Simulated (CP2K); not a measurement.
# C3H9NSi (SMILES C=C(N)[SiH2]C) at PM6, part 2 of 2

CP2K 2026.2. The steps go on from the part before.

**3. The doublet anion at the same level**

Input file molecule.xyz:

```xyz
14

C      1.086600     1.008700    -1.280400
C      0.569900     0.771300    -0.064900
N      1.238500     1.111000     1.070400
Si    -1.022400    -0.110000     0.150900
C     -0.868800    -1.963800     0.071000
H      0.494500     0.807200    -2.197100
H      2.019100     1.553800    -1.429400
H      2.012700     1.848300     0.934500
H      0.680800     1.329000     1.929200
H     -2.026400     0.326900    -0.890400
H     -1.670100     0.285800     1.491700
H     -0.170900    -2.291800     0.890700
H     -0.505400    -2.243500    -0.890200
H     -1.851100    -2.462000     0.242700
```

Input file job.inp:

```
&global
   project job
   run_type ENERGY_FORCE
   print_level MEDIUM
&end global

&force_eval
   method QUICKSTEP
   &dft
      charge -1
      multiplicity 2
      spin_polarized T
      &qs
         method PM6
         eps_default 1.0E-10
         &se
            &coulomb
               cutoff [angstrom] 50
               rc_range [angstrom] 0
            &end coulomb
            &exchange
               cutoff [angstrom] 50
               rc_range [angstrom] 0
            &end exchange
         &end se
      &end qs
      ! cluster boundary conditions
      &poisson
         periodic NONE
         poisson_solver ANALYTIC
      &end poisson
      ! SCF settings
      &scf
         scf_guess ATOMIC
         eps_scf 1.0E-07
         max_scf 100
         added_mos 4
         &diagonalization
            algorithm STANDARD
         &end diagonalization
         &mixing
            method DIRECT_P_MIXING
            alpha 0.4
         &end mixing
      &end scf
      &print
         &moments
            periodic F
            reference COM
            max_moment 1
         &end moments
         &mo ON
            energies T
            occupation_numbers T
            ndigits 6
            &each
               qs_scf 0
            &end each
            add_last NUMERIC
         &end mo
         &hirshfeld OFF
         &end hirshfeld
      &end print
   &end dft
   &subsys
      ! vacuum box
      &cell
         abc [angstrom] 14 14.3 14.1
         periodic NONE
      &end cell
      &topology
         coord_file_name molecule.xyz
         coord_file_format XYZ
         &center_coordinates
         &end center_coordinates
      &end topology
   &end subsys
   &print
      &forces ON
      &end forces
   &end print
&end force_eval
```

The run is started by

```
OMP_NUM_THREADS=1 cp2k.psmp job.inp > job.out
```

The log of the run:

```text
CP2K| version string:                                       CP2K version 2026.2
 CP2K| Input file name                                                   job.inp

 GLOBAL| Basis set file name                                           BASIS_SET
 GLOBAL| Potential file name                                           POTENTIAL
 GLOBAL| Coordinate file name                                       molecule.xyz
 GLOBAL| Method name                                                        CP2K
 GLOBAL| Project name                                                        job
 GLOBAL| Run type                                                   ENERGY_FORCE
 GLOBAL| FFT library                                                       FFTW3
 GLOBAL| Diagonalization library                                       ScaLAPACK
 GLOBAL| Global print level                                               MEDIUM
 GLOBAL| Total number of message passing processes                             1
 GLOBAL| Number of threads for this process                                    1
 GLOBAL| CPU model name           Intel(R) Xeon(R) Platinum 8259CL CPU @ 2.50GHz

 CELL| Volume [angstrom^3]:                                          2822.820000
 CELL| Vector a [angstrom]:      14.000     0.000     0.000   |a| =    14.000000
 CELL| Vector b [angstrom]:       0.000    14.300     0.000   |b| =    14.300000
 CELL| Vector c [angstrom]:       0.000     0.000    14.100   |c| =    14.100000
 CELL| Angle (b,c), alpha [degree]:                                    90.000000
 CELL| Angle (a,c), beta  [degree]:                                    90.000000
 CELL| Angle (a,b), gamma [degree]:                                    90.000000
 CELL| Numerically orthorhombic:                                             YES
 CELL| Periodicity                                                          NONE

 GENERATE|  Preliminary Number of Bonds generated:                             0
 GENERATE|  Achieved consistency in connectivity generation.

                                   2008 - 2015

 SEMIEMPIRICAL|                             Coulomb Integral cutoff/taper values
 SEMIEMPIRICAL| Cutoff [a.u.]                                             94.486
 SEMIEMPIRICAL| Taper  [a.u.]                                             94.486
 SEMIEMPIRICAL| Range  [a.u.]                                              0.000

 SEMIEMPIRICAL|                            Exchange Integral cutoff/taper values
 SEMIEMPIRICAL| Cutoff [a.u.]                                             94.486
 SEMIEMPIRICAL| Taper  [a.u.]                                             94.486
 SEMIEMPIRICAL| Range  [a.u.]                                              0.000

 ATOMIC KIND INFORMATION

  1. Atomic kind: C                                     Number of atoms:       3

     Orbital Basis Set                                             Carbon_STO-6G

       Number of orbital shell sets:                                           2
       Number of orbital shells:                                               2
       Number of primitive Cartesian functions:                               12
       Number of Cartesian basis functions:                                    4
       Number of spherical basis functions:                                    4
       Norm type:                                                              2

     AE Potential information for                                         Carbon
       Gaussian exponent of the core charge distribution:               3.373250
       Electronic configuration (s p d ...):                       2   2   0   0

  2. Atomic kind: N                                     Number of atoms:       1

     Orbital Basis Set                                           Nitrogen_STO-6G

       Number of orbital shell sets:                                           2
       Number of orbital shells:                                               2
       Number of primitive Cartesian functions:                               12
       Number of Cartesian basis functions:                                    4
       Number of spherical basis functions:                                    4
       Norm type:                                                              2

     AE Potential information for                                       Nitrogen
       Gaussian exponent of the core charge distribution:               3.555556
       Electronic configuration (s p d ...):                       2   3   0   0

  3. Atomic kind: Si                                    Number of atoms:       1

     Orbital Basis Set                                            Silicon_STO-6G

       Number of orbital shell sets:                                           3
       Number of orbital shells:                                               3
       Number of primitive Cartesian functions:                               18
       Number of Cartesian basis functions:                                   10
       Number of spherical basis functions:                                    9
       Norm type:                                                              2

     AE Potential information for                                        Silicon
       Gaussian exponent of the core charge distribution:               1.623245
       Electronic configuration (s p d ...):                       2   2   0   0

  4. Atomic kind: H                                     Number of atoms:       9

     Orbital Basis Set                                           Hydrogen_STO-6G

[... 85 lines left out ...]
  Step     Update method      Time    Convergence         Total energy    Change
[... 71 lines left out ...]
  *** SCF run converged in    69 steps ***

  Core-core repulsion energy [eV]:                           2119.31678308697019
  Core Hamiltonian energy [eV]:                             -1199.81074287146589
  Two-electron integral energy [eV]:                        -3322.98442931647833
  Electronic energy [eV]:                                   -2861.30295752970551

  Total energy [eV]:                                         -741.98617444273509

  Atomic reference energy [eV]:                               742.37313325659022
  Heat of formation [kcal/mol]:                                 8.92348294288724

 MO| ALPHA EIGENVALUES AND OCCUPATION NUMBERS
 MO|
 MO|  Index      Eigenvalue [a.u.]        Eigenvalue [eV]             Occupation
 MO|      1              -0.979846             -26.662960               1.000000
 MO|      2              -0.748859             -20.377488               1.000000
 MO|      3              -0.730297             -19.872378               1.000000
[... 16 lines of this table left out ...]
 MO|     20               0.247680               6.739717               0.000000
 MO| Sum:                                                              16.000000
 MO| E(Fermi):           -0.007770 a.u.         -0.211426 eV
 MO| Band gap:            0.214175 a.u.          5.828002 eV

 MO| BETA EIGENVALUES AND OCCUPATION NUMBERS
 MO|
 MO|  Index      Eigenvalue [a.u.]        Eigenvalue [eV]             Occupation
 MO|      1              -0.979698             -26.658926               1.000000
 MO|      2              -0.746893             -20.323997               1.000000
 MO|      3              -0.728498             -19.823447               1.000000
[... 15 lines of this table left out ...]
 MO|     19               0.243050               6.613720               0.000000
 MO| Sum:                                                              15.000000
 MO| E(Fermi):           -0.113458 a.u.         -3.087347 eV
 MO| Band gap:            0.322008 a.u.          8.762278 eV

 POPULATION ANALYSIS

 # Atom  Element  Kind  Atomic population (alpha,beta)   Net charge  Spin moment
      1     C        1           2.544063     2.124052    -0.668115     0.420011
      2     C        1           1.947475     1.972056     0.080469    -0.024581
      5     C        1           2.402051     2.354579    -0.756630     0.047471
[... 10 lines of this table left out ...]
     14     H        4           0.419943     0.421380     0.158677    -0.001437
 # Total charge and spin        16.000000    15.000000    -1.000000

 SE_DIPOLE| Dipole type                                             non-periodic
 SE_DIPOLE| Moment [a.u.]          -0.29984787       0.06895242      -0.63390940
 SE_DIPOLE| Moment [Debye]         -0.76213719       0.17525956      -1.61123684
 SE_DIPOLE| Derivative [a.u.]       0.00000000       0.00000000       0.00000000

 ENERGY| Total FORCE_EVAL ( QS ) energy [hartree]            -27.267491368836282

 FORCES| Atomic forces [hartree/bohr]
 FORCES|   Atom     x               y               z               |f|
 FORCES|      1  1.15475262E-02  1.65281447E-02 -5.54071856E-02   5.89616922E-02
 FORCES|      2 -5.56250247E-02 -2.49183932E-02 -1.81560585E-02   6.35980514E-02
 FORCES|      3  6.70347029E-02  3.71694377E-02  7.85165143E-02   1.09727214E-01
[... 11 lines of this table left out ...]
 FORCES| Sum     2.22044605E-16  4.85722573E-16  1.58206781E-15
 FORCES| Total atomic force                                       1.66978106E-15

 MEMORY| Estimated peak process memory [MiB]                                 188

 -------------------------------------------------------------------------------
 ----                             MULTIGRID INFO                            ----
 -------------------------------------------------------------------------------
 total grid count     :          2352              cutoff [a.u.]            1.00

 -------------------------------------------------------------------------------
 -                                                                             -
 -                                T I M I N G                                  -
 -                                                                             -
 -------------------------------------------------------------------------------
 SUBROUTINE                       CALLS  ASD         SELF TIME        TOTAL TIME
                                MAXIMUM       AVERAGE  MAXIMUM  AVERAGE  MAXIMUM
 CP2K                                 1  1.0    0.007    0.007    0.484    0.484
 qs_forces                            1  2.0    0.000    0.000    0.464    0.464
 qs_energies                          1  3.0    0.000    0.000    0.457    0.457
 scf_env_do_scf                       1  4.0    0.000    0.000    0.452    0.452
 scf_env_do_scf_inner_loop           69  5.0    0.005    0.005    0.452    0.452
 qs_scf_new_mos                      69  6.0    0.002    0.002    0.332    0.332
 calculate_dm_sparse                138  7.0    0.001    0.001    0.179    0.179
 cp_dbcsr_plus_fm_fm_t              138  8.0    0.003    0.003    0.176    0.176
 dbcsr_multiply_generic             138  9.0    0.007    0.007    0.128    0.128
 qs_ks_update_qs_env                 69  6.0    0.000    0.000    0.100    0.100
 rebuild_ks_matrix                   70  7.0    0.000    0.000    0.099    0.099
 build_se_fock_matrix                70  8.0    0.002    0.002    0.099    0.099
 build_fock_matrix_coulomb           70  9.0    0.022    0.022    0.068    0.068
 eigensolver_simple                 138  7.0    0.006    0.006    0.066    0.066
 make_m2s                           276 10.0    0.004    0.004    0.065    0.065
 -------------------------------------------------------------------------------

 -------------------------------------------------------------------------------
```

Run time: 1.6 s. Hardware: 1 thread of Intel Xeon Platinum 8259CL at 2.50GHz (Skylake/Cascade Lake), shared host; peak memory 0.18 GiB.

**4. Outcome**

This closing draws on all 2 parts.

Level: PM6.

| quantity | value |
| --- | --- |
| singlet C3H9NSi: total energy | -27.27003 Eh |
| singlet C3H9NSi: dipole moment | 1.41 D |
| singlet C3H9NSi: HOMO energy | -8.45 eV |
| singlet C3H9NSi: LUMO energy | 0.35 eV |
| singlet C3H9NSi: HOMO–LUMO gap | 8.80 eV |
| singlet C3H9NSi: heat of formation at this unrelaxed shape | 7.3 kcal/mol |
| singlet C3H9NSi: largest force on an atom | 4.490 eV/Å |
| doublet anion: total energy | -27.26749 Eh |
| doublet anion: HOMO energy (highest over α and β) | -0.21 eV |
| doublet anion: LUMO energy (lowest over α and β) | 5.62 eV |
| doublet anion: heat of formation at this unrelaxed shape | 8.9 kcal/mol |
| doublet anion: largest force on an atom | 5.642 eV/Å |
| vertical electron affinity (to the doublet anion) | -0.069 eV |

The anion lies 0.07 eV (6.7 kJ/mol) above the neutral: the electron isn't bound at this level. The largest force (singlet C3H9NSi) is 4.49 eV/Å: the shape isn't a stationary point for this species at this level.
